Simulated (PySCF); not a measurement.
# KN (triplet): the SCF solver's settings, part 3 of 4

PySCF 2.14.0; each run moves one setting of the base script, with the edits that it forces. Earlier steps stand in the parts before.

**5. Level shift 0.5 hartree**

Variant 3 changes level shift: none → 0.5 hartree.

File input.py:

```python
from pyscf import gto, scf
from pyscf.geomopt.geometric_solver import optimize

mol = gto.M(
    atom='K 0 0 0; N 0 0 2.6',
    basis='jorge-dzp-dkh',
    charge=0,
    spin=2,
    verbose=4,
)
mf = scf.ROHF(mol)
mf = mf.sfx2c1e()
mf.level_shift = 0.5
mf = mf.newton()
mf.kernel()
mol_eq = optimize(mf, maxsteps=30)
print('optimised geometry (angstrom)')
print(mol_eq.tostring('raw'))
print('orbital energies (hartree):', mf.mo_energy[..., max(0, mol.nelec[1]-3):mol.nelec[0]+3].round(4))
```

On the command line:

```sh
$ OMP_NUM_THREADS=1 python input.py
```

Output:

```text
[... 24 set-up lines left out, the same as in an earlier log ...]
level_shift factor = 0.5
[... 33 set-up lines left out, the same as in an earlier log ...]
  HOMO = -0.195305108477122  LUMO = -0.045473553859479  gap/eV = 4.07712
[... 1 set-up line left out, the same as in an earlier log ...]
macro= 0  E= -655.827093741029  delta_E= -0.0062061  |g|= 0.000604425  3 KF 13 JK
macro= 1  E= -655.827093752058  delta_E= -1.10299e-08  |g|= 1.35686e-05  2 KF 6 JK
macro= 2  E= -655.827093752058  delta_E= 0  |g|= 8.46966e-06  1 KF 2 JK
Canonicalize SCF orbitals
macro X = 3  E=-655.827093752058  |g|= 8.46966e-06  total 7 KF 25 JK

WARN: HOMO -0.00045824354802477025 > LUMO -0.005193946625290893 was found in the canonicalized orbitals.

converged SCF energy = -655.827093752058
Create scanner for <class 'pyscf.grad.rohf.Gradients'>
Create scanner for <class 'pyscf.soscf.newton_ah.SecondOrdersfX2C1eROHF'>
input.py

Current date and time:

#|     Arguments passed to driver run_optimizer():      |#
logIni                    <dir>
maxiter                   30
----------------------------------------------------------
Custom engine selected.
Bonds will be generated from interatomic distances less than 1.20 times sum of covalent radii
6 internal coordinates being used (instead of 6 Cartesians)
Internal coordinate system (atoms numbered from 1):
Distance 1-2
Translation-X 1-2
Translation-Y 1-2
Translation-Z 1-2
Rotation-A 1-2
Rotation-B 1-2
Rotation-C 1-2
> ===== Optimization Info: ====
> Job type: Energy minimization
> Maximum number of optimization cycles: 30
> Initial / maximum trust radius (Angstrom): 0.100 / 0.300
> Convergence Criteria:
> Will converge when all 5 criteria are reached:
>  |Delta-E| < 1.00e-06
>  RMS-Grad  < 3.00e-04
>  Max-Grad  < 4.50e-04
>  RMS-Disp  < 1.20e-03
>  Max-Disp  < 1.80e-03
> === End Optimization Info ===

Geometry optimization cycle 1
Cartesian coordinates (Angstrom)
 Atom        New coordinates             dX        dY        dZ
   K   0.000000   0.000000   0.000000    0.000000  0.000000  0.000000
   N   0.000000   0.000000   2.600000    0.000000  0.000000  0.000000

WARN: Mole.unit (angstrom) is changed to Bohr

New geometry
   1 K      0.000000000000   0.000000000000   0.000000000000 AA    0.000000000000   0.000000000000   0.000000000000 Bohr
   2 N      0.000000000000   0.000000000000   2.600000000000 AA    0.000000000000   0.000000000000   4.913287923869 Bohr

******** <class 'pyscf.scf.hf.SecondOrdersfX2C1eROHF_Scanner'> ********
method = SecondOrdersfX2C1eROHF_Scanner
initial guess = minao
damping factor = 0
level_shift factor = 0.5
DIIS = <class 'pyscf.scf.diis.CDIIS'>
diis_start_cycle = 1
diis_space = 8
diis_damp = 0
SCF conv_tol = 1e-09
SCF conv_tol_grad = None
SCF max_cycles = 50
direct_scf = True
direct_scf_tol = 1e-13
num. doubly occ = 12  num. singly occ = 2

******** <class 'pyscf.x2c.sfx2c1e.SpinFreeX2CHelper'> ********
approx = 1e
xuncontract = 1
******** <class 'pyscf.x2c.sfx2c1e.sfX2C1eROHF'> Newton solver flags ********
SCF tol = 1e-09
conv_tol_grad = None
max. SCF cycles = 50
direct_scf = True
direct_scf_tol = 1e-13
max_cycle_inner = 12
max_stepsize = 0.05
ah_start_tol = 1e+09
ah_level_shift = 0
ah_conv_tol = 1e-12
ah_lindep = 1e-14
ah_start_cycle = 1
ah_max_cycle = 40
ah_grad_trust_region = 2.5
kf_interval = 4
kf_trust_region = 5
canonicalization = True
Set conv_tol_grad to 3.16228e-05

WARN: HOMO -0.00045824354908233 >= LUMO -0.00519394662493026

Initial guess E= -655.827093752065  |g|= 9.72218e-07
macro= 0  E= -655.827093752065  delta_E= -1.13687e-13  |g|= 9.72218e-07  1 KF 2 JK
Canonicalize SCF orbitals
macro X = 1  E=-655.827093752065  |g|= 9.72218e-07  total 2 KF 4 JK

WARN: HOMO -0.00045813438351391866 > LUMO -0.005193981392608326 was found in the canonicalized orbitals.

converged SCF energy = -655.827093752065

******** <class 'pyscf.grad.rhf.Gradients_Scanner'> for <class 'pyscf.scf.hf.SecondOrdersfX2C1eROHF_Scanner'> ********
unit = Eh/Bohr
--------------- SecondOrdersfX2C1eROHF_Scanner gradients ---------------
         x                y                z
0 K     0.0000000000     0.0000000000     0.0024128198
1 N    -0.0000000000    -0.0000000000    -0.0024128198
----------------------------------------------
cycle 1: E = -655.827093752  dE = -655.827  norm(grad) = 0.00341224
Step    0 : Gradient = 2.413e-03/2.413e-03 (rms/max) Energy = -655.8270937521
Hessian Eigenvalues: 4.44585e-02 5.00000e-02 5.00000e-02 ... 5.00000e-02 5.00000e-02 5.00000e-02

Geometry optimization cycle 2
Cartesian coordinates (Angstrom)
 Atom        New coordinates             dX        dY        dZ
   K  -0.000000  -0.000000  -0.014360   -0.000000 -0.000000 -0.014360
   N   0.000000   0.000000   2.614360    0.000000  0.000000  0.014360
New geometry
   1 K     -0.000000000072  -0.000000000006  -0.014359552795 AA   -0.000000000136  -0.000000000012  -0.027135622054 Bohr
   2 N      0.000000000072   0.000000000006   2.614359552794 AA    0.000000000136   0.000000000012   4.940423545921 Bohr

******** <class 'pyscf.scf.hf.SecondOrdersfX2C1eROHF_Scanner'> ********
method = SecondOrdersfX2C1eROHF_Scanner
initial guess = minao
damping factor = 0
level_shift factor = 0.5
DIIS = <class 'pyscf.scf.diis.CDIIS'>
diis_start_cycle = 1
diis_space = 8
diis_damp = 0
SCF conv_tol = 1e-09
SCF conv_tol_grad = None
SCF max_cycles = 50
direct_scf = True
direct_scf_tol = 1e-13
num. doubly occ = 12  num. singly occ = 2

******** <class 'pyscf.x2c.sfx2c1e.SpinFreeX2CHelper'> ********
approx = 1e
xuncontract = 1
******** <class 'pyscf.x2c.sfx2c1e.sfX2C1eROHF'> Newton solver flags ********
SCF tol = 1e-09
conv_tol_grad = None
max. SCF cycles = 50
direct_scf = True
direct_scf_tol = 1e-13
max_cycle_inner = 12
max_stepsize = 0.05
ah_start_tol = 1e+09
ah_level_shift = 0
ah_conv_tol = 1e-12
ah_lindep = 1e-14
ah_start_cycle = 1
ah_max_cycle = 40
ah_grad_trust_region = 2.5
kf_interval = 4
kf_trust_region = 5
canonicalization = True
Set conv_tol_grad to 3.16228e-05

WARN: HOMO 0.00162568215952932 >= LUMO -0.00535541411935532

Initial guess E= -655.827149919394  |g|= 0.00247651
macro= 0  E= -655.827156392389  delta_E= -6.47299e-06  |g|= 0.000448855  2 KF 9 JK
macro= 1  E= -655.827156392389  delta_E= 0  |g|= 4.71819e-06  1 KF 2 JK
Canonicalize SCF orbitals
macro X = 2  E=-655.827156392389  |g|= 4.71819e-06  total 4 KF 14 JK

WARN: HOMO 0.00048182213023857445 > LUMO -0.0055775647225833995 was found in the canonicalized orbitals.

converged SCF energy = -655.827156392389

******** <class 'pyscf.grad.rhf.Gradients_Scanner'> for <class 'pyscf.scf.hf.SecondOrdersfX2C1eROHF_Scanner'> ********
unit = Eh/Bohr
--------------- SecondOrdersfX2C1eROHF_Scanner gradients ---------------
         x                y                z
0 K     0.0000000000     0.0000000000    -0.0000598785
1 N    -0.0000000000    -0.0000000000     0.0000598785
----------------------------------------------
cycle 2: E = -655.827156392  dE = -6.26403e-05  norm(grad) = 8.46809e-05
Step    1 : Displace = 1.436e-02/1.436e-02 (rms/max) Trust = 1.000e-01 (=) Grad = 5.988e-05/5.988e-05 (rms/max) E (change) = -655.8271563924 (-6.264e-05) Quality = 0.957
Hessian Eigenvalues: 4.55618e-02 5.00000e-02 5.00000e-02 ... 5.00000e-02 5.00000e-02 5.00000e-02

Geometry optimization cycle 3
Cartesian coordinates (Angstrom)
 Atom        New coordinates             dX        dY        dZ
   K  -0.000000  -0.000000  -0.014012   -0.000000 -0.000000  0.000348
   N   0.000000   0.000000   2.614012    0.000000  0.000000 -0.000348
New geometry
   1 K     -0.000000000085  -0.000000000009  -0.014011824111 AA   -0.000000000161  -0.000000000017  -0.026478510076 Bohr
   2 N      0.000000000085   0.000000000009   2.614011824109 AA    0.000000000161   0.000000000017   4.939766433940 Bohr

******** <class 'pyscf.scf.hf.SecondOrdersfX2C1eROHF_Scanner'> ********
method = SecondOrdersfX2C1eROHF_Scanner
initial guess = minao
damping factor = 0
level_shift factor = 0.5
DIIS = <class 'pyscf.scf.diis.CDIIS'>
diis_start_cycle = 1
diis_space = 8
diis_damp = 0
SCF conv_tol = 1e-09
SCF conv_tol_grad = None
SCF max_cycles = 50
direct_scf = True
direct_scf_tol = 1e-13
num. doubly occ = 12  num. singly occ = 2

******** <class 'pyscf.x2c.sfx2c1e.SpinFreeX2CHelper'> ********
approx = 1e
xuncontract = 1
******** <class 'pyscf.x2c.sfx2c1e.sfX2C1eROHF'> Newton solver flags ********
SCF tol = 1e-09
conv_tol_grad = None
max. SCF cycles = 50
direct_scf = True
direct_scf_tol = 1e-13
max_cycle_inner = 12
max_stepsize = 0.05
ah_start_tol = 1e+09
ah_level_shift = 0
ah_conv_tol = 1e-12
ah_lindep = 1e-14
ah_start_cycle = 1
ah_max_cycle = 40
ah_grad_trust_region = 2.5
kf_interval = 4
kf_trust_region = 5
canonicalization = True
Set conv_tol_grad to 3.16228e-05

WARN: HOMO 0.000433154227244616 >= LUMO -0.0055730832257432

Initial guess E= -655.82715643023  |g|= 5.80465e-05
macro= 0  E= -655.827156433892  delta_E= -3.6614e-09  |g|= 5.80465e-05  1 KF 5 JK
macro= 1  E= -655.827156433892  delta_E= -2.27374e-13  |g|= 1.04085e-05  1 KF 2 JK
Canonicalize SCF orbitals
macro X = 2  E=-655.827156433892  |g|= 1.04085e-05  total 3 KF 10 JK

WARN: HOMO 0.0004591550805820684 > LUMO -0.005568279587148056 was found in the canonicalized orbitals.

converged SCF energy = -655.827156433892

******** <class 'pyscf.grad.rhf.Gradients_Scanner'> for <class 'pyscf.scf.hf.SecondOrdersfX2C1eROHF_Scanner'> ********
unit = Eh/Bohr
--------------- SecondOrdersfX2C1eROHF_Scanner gradients ---------------
         x                y                z
0 K     0.0000000000     0.0000000000    -0.0000031686
1 N    -0.0000000000    -0.0000000000     0.0000031686
----------------------------------------------
cycle 3: E = -655.827156434  dE = -4.1503e-08  norm(grad) = 4.48102e-06
Step    2 : Displace = 3.477e-04/3.477e-04 (rms/max) Trust = 1.414e-01 (+) Grad = 3.169e-06/3.169e-06 (rms/max) E (change) = -655.8271564339 (-4.150e-08) Quality = 1.055
Hessian Eigenvalues: 4.55618e-02 5.00000e-02 5.00000e-02 ... 5.00000e-02 5.00000e-02 5.00000e-02
Converged! =D

    #| If this code has benefited your research, please support us by citing: |#
    #| Wang, L.-P.; Song, C.C. (2016) "Geometry optimization made simple with |#
    #| translation and rotation coordinates", J. Chem, Phys. 144, 214108.     |#
    #|                                     |#
optimised geometry (angstrom)
K          -0.00000000       -0.00000000       -0.01401182
N           0.00000000        0.00000000        2.61401182
orbital energies (hartree): [-9.441e-01 -7.556e-01 -2.231e-01 -5.000e-04 -5.000e-04 -5.200e-03
  7.210e-02  7.210e-02]
```

Run time: 2.8 s. Hardware: 1 thread of Arm Neoverse V2, shared host.

Outcome: at the starting geometry E(SCF) = -655.827094 Eh (no change), 3 macro-iterations, optimised bond 2.628 Å in 3 steps; the optimisation lowers the energy by 0.002 eV.

The steps of the relaxation:

```
step  energy from step 1 (hartree)
   1                      0.000000
   2                     -0.000063
   3                     -0.000063
```

The bond:

```
 bond  before (Å)  after (Å)  change (Å)
K1–N2       2.600      2.628      +0.028
```

[end of part 3 of 4]
